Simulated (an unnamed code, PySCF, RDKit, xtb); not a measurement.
# Solving CH2ClFSi, step by step, part 2 of 2

Given the formula CH2ClFSi and nothing else, which arrangement of the atoms is the most stable in the gas at 298.15 K, and what are its properties?

xtb, the unnamed code and PySCF; isolated molecules. Earlier steps stand in the parts before.

## Step 10: c915a at CCSD(T)/def2-TZVP

The input, input.yaml:

```yaml
crystal:
  periodic: [false, false, false]
  atoms:
    - {symbol: C, position_ang: [-1.808469, -0.768352, -0.065637]}
    - {symbol: Cl, position_ang: [-0.260958, -1.674928, -0.030361]}
    - {symbol: F, position_ang: [-3.681881, 0.469002, -1.459757]}
    - {symbol: Si, position_ang: [-2.282440, -0.307233, -1.869844]}
    - {symbol: H, position_ang: [-1.698416, 0.129707, 0.558774]}
    - {symbol: H, position_ang: [-2.584832, -1.389698, 0.403110]}
basis:
  gaussian:
    orbitals: def2-TZVP
correlation:
  method: ccsd_t
  frozen_orbitals: {Cl: 5, H: 0, C: 1, Si: 5, F: 1}
```

On the command line:

```sh
dft run input.yaml --threads 1 --pin off --max-ram 2610MiB --events-out events.jsonl --progress --plain --runs-dir runs
```

Standard output (excerpt; [...] marks lines left out):

```text
Warning: RAYON_NUM_THREADS=1 ignored (pool sized by the plan → 1); use --threads N
Functional definition: HF
  name "HF"
[...]
938 factors; integrals over basis functions are off by at most 1.1e-3 eV
[...]
mean field -24136.47821896 eV, -886.9992142543 hartree, gradient 2.3e-6 eV, S^2 0.000000; 0 other end points of the search recorded, 0 dependent functions left out; unrestricted orbitals would lower it
12 core orbitals not correlated: weight in the atoms' cores, before any rotation towards them, 1.000 or more for the frozen orbitals, at most 0.000 for the correlated occupied ones
reference -24136.47821896 eV, -886.9992142543 hartree; 12, 12 occupied and 124, 124 virtual orbitals, 938 factors
second order -18.96059269 eV of doubles, -0.00000000 eV of singles
cycle   1  -19.40935351 eV  change   -4.5e-1 eV  update   1.0e-1
[...]
cycle  10  -20.00854779 eV  change   -7.4e-6 eV  update   1.2e-5
perturbative correction -0.77049470 eV, -0.0283151580 hartree
Total energy: -24157.25726145 eV, -887.7628299812 hartree
```

Run time: 35 s. Hardware: 1 thread of Arm Neoverse V2, shared host; peak memory 0.92 GiB.

For c915a, c381a the log finds that unrestricted Hartree-Fock orbitals lie lower, a sign to watch the closed-shell reference there.

## Step 11: The ranking

Energies in kcal/mol from c258a; G adds the thermal terms to the CCSD(T)/def2-TZVP energy. The columns left of the relaxed level are at the tight-binding geometries.

| label | SMILES | spin | GFN2-xTB | HF/STO-3G | r2SCAN-D4/def2-SVP | PBE0-D3(BJ)/pcseg-1 | HF/def2-TZVP | MP2/def2-TZVP | CCSD(T)/def2-TZVP | G | share at equilibrium | T1 |
| --- | --- | --- | --- | --- | --- | --- | --- | --- | --- | --- | --- | --- |
| c258a | C=[Si](F)Cl | singlet | 0.0 | 0.0 | 0.0 | 0.0 | 0.0 | 0.0 | 0.0 | 0.0 | 100.0 % | 0.012 |
| c915a | F[Si]CCl | singlet | 20.2 | -18.8 | 26.0 | 22.6 | 24.6 | 29.8 | 26.1 | 25.9 | < 0.1 % | 0.013 |
| c381a | F/[SiH]=C\Cl | singlet | 26.8 | 32.5 | 38.6 | 37.5 | 41.8 | 40.9 | 39.6 | 38.3 | < 0.1 % | 0.013 |

Lowest found: c258a, `C=[Si](F)Cl`, a singlet of point group Cs. Bond lengths: C1–Si4 1.681 Å, Cl2–Si4 2.023 Å, F3–Si4 1.613 Å, C1–H5 1.088 Å, C1–H6 1.088 Å. Angles: C1–Si4–Cl2 127.1°, C1–Si4–F3 125.0°, Cl2–Si4–F3 108.0°, Si4–C1–H5 120.5°, Si4–C1–H6 121.0°, H5–C1–H6 118.5°.

```xyz
6

C    -1.9193    2.6255   -1.2799
Cl   -1.4560   -0.5265   -2.2107
F     0.3340    1.7152   -2.9014
Si   -1.0307    1.4469   -2.0844
H    -2.8323    2.3632   -0.7502
H    -1.5969    3.6646   -1.2761
```

## Step 12: Density, orbitals and dipole (PBE0/def2-TZVPD)

The input, input.yaml:

```yaml
basis:
  gaussian:
    orbitals: def2-TZVPD
crystal:
  periodic: [false, false, false]
  atoms:
    - {symbol: C, position_ang: [-1.919329, 2.625494, -1.279870]}
    - {symbol: Cl, position_ang: [-1.456049, -0.526548, -2.210652]}
    - {symbol: F, position_ang: [0.334046, 1.715233, -2.901414]}
    - {symbol: Si, position_ang: [-1.030725, 1.446900, -2.084417]}
    - {symbol: H, position_ang: [-2.832335, 2.363168, -0.750161]}
    - {symbol: H, position_ang: [-1.596890, 3.664620, -1.276123]}
hamiltonian:
  xc: {name: PBE0}
output:
  forces: true
  orbitals: {seedname: orbitals}
```

On the command line:

```sh
dft run input.yaml --threads 1 --pin off --max-ram 2610MiB --events-out events.jsonl --progress --plain --runs-dir runs
```

Standard output (excerpt; [...] marks lines left out):

```text
Warning: RAYON_NUM_THREADS=1 ignored (pool sized by the plan → 1); use --threads N
Functional definition: PBE0
  name "PBE0"
[...]
1077 factors; their error is unknown
[...]
mean field -24179.14704701 eV, -888.5672647630 hartree, gradient 1.4e-5 eV, S^2 0.000000; 0 other end points of the search recorded, 0 dependent functions left out
[...]
reference -24179.14708928 eV, -888.5672663164 hartree; 24, 24 occupied and 160, 160 virtual orbitals, 1077 factors
Total energy: -24179.14708928 eV, -888.5672663164 hartree
Atom 0 at    -1.919329     2.625494    -1.279870 Å, force    -0.017112     0.093431     0.029792 eV/Å
Atom 1 at    -1.456049    -0.526548    -2.210652 Å, force     0.072622     0.261933     0.006402 eV/Å
Atom 2 at     0.334046     1.715233    -2.901414 Å, force    -0.924326    -0.182592     0.553321 eV/Å
Atom 3 at    -1.030725     1.446900    -2.084417 Å, force     0.758085    -0.015038    -0.487081 eV/Å
Atom 4 at    -2.832335     2.363168    -0.750161 Å, force     0.183972     0.041321    -0.108906 eV/Å
Atom 5 at    -1.596890     3.664620    -1.276123 Å, force    -0.073241    -0.199054     0.006473 eV/Å
Dipole moment:    -0.078012    -0.070117     0.035690 e Å
```

Run time: 7.2 s. Hardware: 1 thread of Arm Neoverse V2, shared host.

## Step 13: Frequencies after a tight-binding relaxation (GFN2-xTB)

The input, start.xyz:

```xyz
6
c258a
C     -1.919329     2.625494    -1.279870
Cl    -1.456049    -0.526548    -2.210652
F      0.334046     1.715233    -2.901414
Si    -1.030725     1.446900    -2.084417
H     -2.832335     2.363168    -0.750161
H     -1.596890     3.664620    -1.276123
```

On the command line:

```sh
xtb start.xyz --gfn 2 --ohess tight
```

Standard output (excerpt; [...] marks lines left out):

```text
* xtb version 6.7.1
[...]
          :  # basis functions                  30          :
[...]
          :  # electrons                        24          :
[...]
          :  Hamiltonian                  GFN2-xTB          :
[...]
          :  net charge                          0          :
          :  unpaired electrons                  0          :
[...]
   *** convergence criteria satisfied after 17 iterations ***
[...]
   *** GEOMETRY OPTIMIZATION CONVERGED AFTER 10 ITERATIONS ***
[...]
   *** convergence criteria satisfied after 3 iterations ***
[...]
         ::                     SUMMARY                     ::
         :::::::::::::::::::::::::::::::::::::::::::::::::::::
         :: total energy             -14.205369319494 Eh    ::
         :: gradient norm              0.000056545280 Eh/a0 ::
         :: HOMO-LUMO gap              3.559828849580 eV    ::
         ::.................................................::
         :: SCC energy               -14.299180239691 Eh    ::
         :: -> isotropic ES            0.027527540707 Eh    ::
         :: -> anisotropic ES         -0.000707770442 Eh    ::
         :: -> anisotropic XC         -0.008663212921 Eh    ::
         :: -> dispersion             -0.003484470419 Eh    ::
         :: repulsion energy           0.093810920197 Eh    ::
         :: add. restraining           0.000000000000 Eh    ::
         :: total charge              -0.000000000000 e     ::
         :::::::::::::::::::::::::::::::::::::::::::::::::::::
[...]
        12        2.0000           -0.3496108              -9.5134 (HOMO)
        13                         -0.2187894              -5.9536 (LUMO)
[...]
     #   Z          covCN         q      C6AA      α(0)
     1   6          2.739    -0.251    34.782     9.656
     2  17          0.806    -0.173   104.462    15.635
     3   9          0.705    -0.241    11.674     4.034
     4  14          2.396     0.505   176.116    28.902
     5   1          0.926     0.075     2.026     2.226
     6   1          0.926     0.084     1.940     2.178
[...]
          | TOTAL ENERGY              -14.205369319501 Eh   |
          | TOTAL ENTHALPY            -14.170869538093 Eh   |
          | TOTAL FREE ENERGY         -14.206946280321 Eh   |
          | GRADIENT NORM               0.000056056205 Eh/α |
[...]
```

## Step 14: Electronic excitations (TD-CAM-B3LYP/def2-SVPD)

An in-house driver calls PySCF's response routines at TD-CAM-B3LYP/def2-SVPD; it has no typed input.

Standard output:

```text
coarse grid: 6664 points
cycle   1  E = -888.3474385524  dE =  3.749e-01  |g| = 6.048e-01  |ddm| = 3.184e+00
cycle   2  E = -888.3127592476  dE =  3.468e-02  |g| = 7.585e-01  |ddm| = 1.367e+00
cycle   3  E = -888.4336346333  dE = -1.209e-01  |g| = 4.155e-02  |ddm| = 7.300e-01
cycle   4  E = -888.4340247810  dE = -3.901e-04  |g| = 2.098e-02  |ddm| = 7.863e-02
cycle   5  E = -888.4341422773  dE = -1.175e-04  |g| = 6.071e-03  |ddm| = 2.696e-02
cycle   6  E = -888.4341528934  dE = -1.062e-05  |g| = 2.682e-03  |ddm| = 1.089e-02
cycle   7  E = -888.4341555072  dE = -2.614e-06  |g| = 7.858e-04  |ddm| = 4.567e-03
final grid: 57232 points
cycle   8  E = -888.5361862800  dE = -7.620e-06  |g| = 1.727e-03  |ddm| = 1.988e-02
cycle   9  E = -888.5361861559  dE =  1.241e-07  |g| = 1.897e-03  |ddm| = 3.823e-03
cycle  10  E = -888.5361869683  dE = -8.124e-07  |g| = 2.629e-04  |ddm| = 1.844e-03
cycle  11  E = -888.5361869829  dE = -1.463e-08  |g| = 6.475e-05  |ddm| = 3.267e-04
cycle  12  E = -888.5361869842  dE = -1.252e-09  |g| = 1.755e-05  |ddm| = 1.078e-04
cycle  13  E = -888.5361869842  dE = -9.368e-11  |g| = 7.114e-06  |ddm| = 2.822e-05
converged SCF energy = -888.5361869842

Static polarisability (au): isotropic 53.446, principal 43.583 47.575 69.180

Singlet excitations
state   eV       nm        f      main configurations
  1   4.4233    280.3   0.04032   H->L 0.96
  2   5.8031    213.7   0.23592   H->L+1 0.94
  3   6.1113    202.9   0.00194   H->L+2 0.72, H->L+5 0.12
  4   6.7825    182.8   0.03486   H->L+3 0.84
  5   7.6555    162.0   0.00466   H->L+4 0.56, H->L+7 0.34
  6   7.7802    159.4   0.04413   H-1->L 0.90
  7   7.7851    159.3   0.00151   H->L+5 0.39, H->L+8 0.33, H->L+4 0.09
  8   8.1086    152.9   0.03159   H-2->L 0.88

Triplet excitations (Tamm-Dancoff, eV): 3.5789 3.6597 5.7730
```

The roots found:

| excited state | energy (eV) | strength |
| --- | --- | --- |
| 1 | 4.423 | 0.0403 |
| 2 | 5.803 | 0.2359 |
| 3 | 6.111 | 0.0019 |
| 4 | 6.782 | 0.0349 |
| 5 | 7.655 | 0.0047 |
| 6 | 7.780 | 0.0441 |
| 7 | 7.785 | 0.0015 |
| 8 | 8.109 | 0.0316 |

## Step 15: NMR shieldings (GIAO PBE0/pcSseg-1)

An in-house driver calls PySCF's response routines at GIAO PBE0/pcSseg-1; it has no typed input.

Standard output:

```text
coarse grid: 6664 points
cycle   1  E = -888.3002046002  dE =  4.117e-01  |g| = 6.729e-01  |ddm| = 2.371e+00
cycle   2  E = -888.1379842787  dE =  1.622e-01  |g| = 1.046e+00  |ddm| = 1.331e+00
cycle   3  E = -888.3993023701  dE = -2.613e-01  |g| = 1.001e-01  |ddm| = 9.336e-01
cycle   4  E = -888.4018987803  dE = -2.596e-03  |g| = 5.027e-02  |ddm| = 1.373e-01
cycle   5  E = -888.4024104725  dE = -5.117e-04  |g| = 1.212e-02  |ddm| = 3.416e-02
cycle   6  E = -888.4024375312  dE = -2.706e-05  |g| = 3.322e-03  |ddm| = 1.165e-02
cycle   7  E = -888.4024403674  dE = -2.836e-06  |g| = 8.916e-04  |ddm| = 3.712e-03
final grid: 57232 points
cycle   8  E = -888.4300626762  dE = -1.726e-05  |g| = 3.810e-03  |ddm| = 9.583e-03
cycle   9  E = -888.4300593831  dE =  3.293e-06  |g| = 4.685e-03  |ddm| = 6.019e-03
cycle  10  E = -888.4300648899  dE = -5.507e-06  |g| = 1.225e-03  |ddm| = 4.655e-03
cycle  11  E = -888.4300652924  dE = -4.025e-07  |g| = 1.793e-04  |ddm| = 1.220e-03
cycle  12  E = -888.4300652983  dE = -5.859e-09  |g| = 5.565e-05  |ddm| = 1.634e-04
cycle  13  E = -888.4300652988  dE = -5.575e-10  |g| = 1.467e-05  |ddm| = 5.021e-05
converged SCF energy = -888.4300652988

GIAO shielding tensors (ppm)
atom      isotropic    diamagn.    paramagn.     s11        s22        s33       span
  0 C      148.106     259.239    -111.133     87.265    175.501    181.551     94.286
  1 Cl     892.530    1149.594    -257.065    746.830    897.118   1033.641    286.811
  2 F      305.892     469.577    -163.685    258.918    300.923    357.835     98.917
  3 Si     273.886     881.537    -607.651    119.817    254.760    447.081    327.264
  4 H       28.626      30.678      -2.052     25.398     27.623     32.856      7.458
  5 H       28.761      28.274       0.488     25.313     25.793     35.179      9.866
```

Isotropic shieldings (absolute, not shifts):

| atoms | shielding (ppm) |
| --- | --- |
| C1 | 148.1 |
| Cl2 | 892.5 |
| F3 | 305.9 |
| Si4 | 273.9 |
| H5 | 28.63 |
| H6 | 28.76 |

## Step 16: The cation at the same geometry (PBE0/def2-TZVPD)

The input, input.yaml:

```yaml
crystal:
  periodic: [false, false, false]
  atoms:
    - symbol: C
      position_ang: [-1.919329, 2.625494, -1.279870]
    - symbol: Cl
      position_ang: [-1.456049, -0.526548, -2.210652]
    - symbol: F
      position_ang: [0.334046, 1.715233, -2.901414]
    - symbol: Si
      position_ang: [-1.030725, 1.446900, -2.084417]
    - symbol: H
      position_ang: [-2.832335, 2.363168, -0.750161]
    - symbol: H
      position_ang: [-1.596890, 3.664620, -1.276123]
basis:
  gaussian:
    orbitals: def2-TZVPD
total_charge: 1
hamiltonian:
  xc: pbe0
magnetization:
  spin_polarized: true
  initial_magnetization: 1
```

On the command line:

```sh
dft run input.yaml --threads 1 --pin off --max-ram 2610MiB --events-out events.jsonl --progress --plain --runs-dir runs
```

Standard output:

```text
Warning: RAYON_NUM_THREADS=1 ignored (pool sized by the plan → 1); use --threads N
Functional definition: PBE0
  name "PBE0"
  parameter a = 0.25
  parameter kappa = 0.804
  parameter beta = 0.06672455060314922
  exchange = (1 - a)*pbe_x(kappa = kappa, mu = beta*pi^2/3) + a*exact_x
  correlation = pbe_c(beta = beta)
1077 factors; their error is unknown
mean field evaluation 1: about -24159.6042 eV, gradient 5.4e1 eV
mean field evaluation 2: about -24141.1842 eV, gradient 9.1e1 eV
mean field evaluation 4: about -24170.1037 eV, gradient 5.7e0 eV
mean field evaluation 8: about -24170.2571 eV, gradient 6.9e-2 eV
mean field evaluation 16: about -24170.2900 eV, gradient 8.6e-5 eV
mean field -24170.29000897 eV, -888.2417746185 hartree, gradient 8.8e-5 eV, S^2 0.753482; 0 other end points of the search recorded, 0 dependent functions left out
reference -24170.29004639 eV, -888.2417759936 hartree; 24, 23 occupied and 160, 161 virtual orbitals, 1077 factors
Total energy: -24170.29004639 eV, -888.2417759936 hartree
```

Wall time 11 s (1 thread of Arm Neoverse V2, shared host).

Difference from the parent: 8.86 eV.

## Step 17: The anion at the same geometry (PBE0/def2-TZVPD)

The input, input.yaml:

```yaml
crystal:
  periodic: [false, false, false]
  atoms:
    - {symbol: C, position_ang: [-1.919329, 2.625494, -1.279870]}
    - {symbol: Cl, position_ang: [-1.456049, -0.526548, -2.210652]}
    - {symbol: F, position_ang: [0.334046, 1.715233, -2.901414]}
    - {symbol: Si, position_ang: [-1.030725, 1.446900, -2.084417]}
    - {symbol: H, position_ang: [-2.832335, 2.363168, -0.750161]}
    - {symbol: H, position_ang: [-1.596890, 3.664620, -1.276123]}
basis:
  gaussian:
    orbitals: def2-TZVPD
total_charge: -1
magnetization:
  spin_polarized: true
  initial_magnetization: 1
hamiltonian:
  xc: pbe0
scf:
  lower_state_search: off
```

On the command line:

```sh
dft run input.yaml --threads 1 --pin off --max-ram 2610MiB --events-out events.jsonl --progress --plain --runs-dir runs
```

Standard output (excerpt; [...] marks lines left out):

```text
Warning: RAYON_NUM_THREADS=1 ignored (pool sized by the plan → 1); use --threads N
Functional definition: PBE0
  name "PBE0"
[...]
1077 factors; their error is unknown
[...]
mean field -24178.99338682 eV, -888.5616178552 hartree, gradient 8.3e-6 eV, S^2 0.762913; 0 other end points of the search recorded, 0 dependent functions left out
reference -24178.99342069 eV, -888.5616190999 hartree; 25, 24 occupied and 159, 160 virtual orbitals, 1077 factors
Total energy: -24178.99342069 eV, -888.5616190999 hartree
Checks for a lower state left out: stability, starts, cluster_reference, orbital_swaps, neighbouring_geometries, increment
```

Run time: 8.1 s. Hardware: 1 thread of Arm Neoverse V2, shared host.

Parent less the species with the added electron: -0.15 eV. The extra electron isn't bound at this geometry, so the number measures the basis, not the molecule.

## Step 18: The triplet at the same geometry (PBE0/def2-TZVPD)

input.yaml: that of step 17 with these lines changed.

```diff
@@ -10,11 +10,4 @@
 basis:
-  gaussian:
-    orbitals: def2-TZVPD
-total_charge: -1
-magnetization:
-  spin_polarized: true
-  initial_magnetization: 1
-hamiltonian:
-  xc: pbe0
-scf:
-  lower_state_search: off
+  gaussian: {orbitals: def2-TZVPD}
+magnetization: {spin_polarized: true, initial_magnetization: 2}
+hamiltonian: {xc: {name: PBE0}}
```

On the command line:

```sh
dft run input.yaml --threads 1 --pin off --max-ram 2610MiB --events-out events.jsonl --progress --plain --runs-dir runs
```

Standard output:

```text
Warning: RAYON_NUM_THREADS=1 ignored (pool sized by the plan → 1); use --threads N
Functional definition: PBE0
  name "PBE0"
  parameter a = 0.25
  parameter kappa = 0.804
  parameter beta = 0.06672455060314922
  exchange = (1 - a)*pbe_x(kappa = kappa, mu = beta*pi^2/3) + a*exact_x
  correlation = pbe_c(beta = beta)
1077 factors; their error is unknown
mean field evaluation 1: about -24167.2521 eV, gradient 4.2e1 eV
mean field evaluation 2: about -24156.8877 eV, gradient 6.1e1 eV
mean field evaluation 4: about -24175.5885 eV, gradient 5.6e0 eV
mean field evaluation 8: about -24175.7098 eV, gradient 1.9e-1 eV
mean field evaluation 16: about -24175.7462 eV, gradient 4.1e-4 eV
mean field evaluation 32: about -24175.5412 eV, gradient 3.9e0 eV
mean field -24175.74624441 eV, -888.4422875727 hartree, gradient 3.3e-6 eV, S^2 2.006677; 2 other end points of the search recorded, 0 dependent functions left out
reference -24175.74629240 eV, -888.4422893364 hartree; 25, 23 occupied and 159, 161 virtual orbitals, 1077 factors
Total energy: -24175.74629240 eV, -888.4422893364 hartree
```

Run time: 31 s. Hardware: 1 thread of Arm Neoverse V2, shared host; peak memory 0.68 GiB.

It lies 3.40 eV above the singlet.

## Step 19: Stability of the closed-shell solution (PBE0/def2-SVP)

The input, run.py:

```python
from pyscf import gto, dft

mol = gto.M(
    atom='''
C   -1.919329   2.625494  -1.279870
Cl  -1.456049  -0.526548  -2.210652
F    0.334046   1.715233  -2.901414
Si  -1.030725   1.446900  -2.084417
H   -2.832335   2.363168  -0.750161
H   -1.596890   3.664620  -1.276123
''',
    verbose=3,
    max_memory=1860,
    spin=0,
    basis='def2-svp',
)

mf = dft.RKS(mol)
mf.xc = 'pbe0'
mf = mf.density_fit(auxbasis='def2-universal-jkfit')
mf.grids.level = 3
mf.max_cycle = 100
mf.kernel()
if not mf.converged:
    mf = mf.newton().run(mf.mo_coeff, mf.mo_occ)

e_tot = mf.e_tot
print(f'total energy: {e_tot:.8f} hartree')
mo_i, mo_e, stable_i, stable_e = mf.stability(internal=True, external=True, return_status=True)
print('stable: internal', stable_i, 'external', stable_e)
```

On the command line:

```sh
OMP_NUM_THREADS=1 python run.py
```

Standard output:

```text
converged SCF energy = -888.127647195528
total energy: -888.12764720 hartree
<class 'pyscf.df.df_jk.DFRKS'> wavefunction is stable in the internal stability analysis
<class 'pyscf.df.df_jk.DFRKS'> wavefunction is stable in the real -> complex stability analysis
<class 'pyscf.df.df_jk.DFRKS'> wavefunction is stable in the RHF/RKS -> UHF/UKS stability analysis
stable: internal True external True
```

## Step 20: What came out

The summary covers parts 1 to 2.

| quantity | value |
| --- | --- |
| lowest structure found | C=[Si](F)Cl, singlet, Cs |
| next finalist | F[Si]CCl, singlet, 25.9 kcal/mol higher in G |
| share at equilibrium, among the finalists | 100.0 % |
| funnel | 30 starts, 21 minima at GFN2-xTB, 8 screening runs, 3 relaxed, 3 ranked |
| harmonic wavenumbers, lowest and highest (PBE0-D3(BJ)/pcseg-1) | 180 and 3313 cm⁻¹ |
| rotational constants, same geometry | 0.2326, 0.1174, 0.078 cm⁻¹ |
| dipole moment (PBE0/def2-TZVPD) | 0.53 D |
| HOMO energy (PBE0/def2-TZVPD) | -6.80 eV |
| LUMO energy (PBE0/def2-TZVPD) | -1.31 eV |
| HOMO–LUMO gap (PBE0/def2-TZVPD) | 5.50 eV |
| lowest excitation (TD-CAM-B3LYP/def2-SVPD) | 4.42 eV (f = 0.040) |
| strongest of the states computed, same level | 5.80 eV (f = 0.236) |
| lowest triplet excitation, same level, Tamm-Dancoff | 3.58 eV |
| vertical ionisation energy | 8.86 eV |
| vertical electron affinity | -0.15 eV (unbound: the value depends on the basis) |
| vertical triplet less singlet | +3.40 eV |

In words: `C=[Si](F)Cl` comes out lowest. Among the finalists first place is clear (25.9 kcal/mol); structures outside the list aren't covered. GFN2-xTB, r2SCAN-D4/def2-SVP, PBE0-D3(BJ)/pcseg-1, HF/def2-TZVP and MP2/def2-TZVP already put its bonding pattern lowest among the structures in one piece; HF/STO-3G favours the singlet F[Si]CCl. The search is not exhaustive (a finite list of starts, one conformer a finalist), so a lower isomer can't be ruled out. Patterns outside the rules of the enumeration were met only by chance. The lowest isomer need not be the one that is made and kept in a bottle, which depends on barriers.
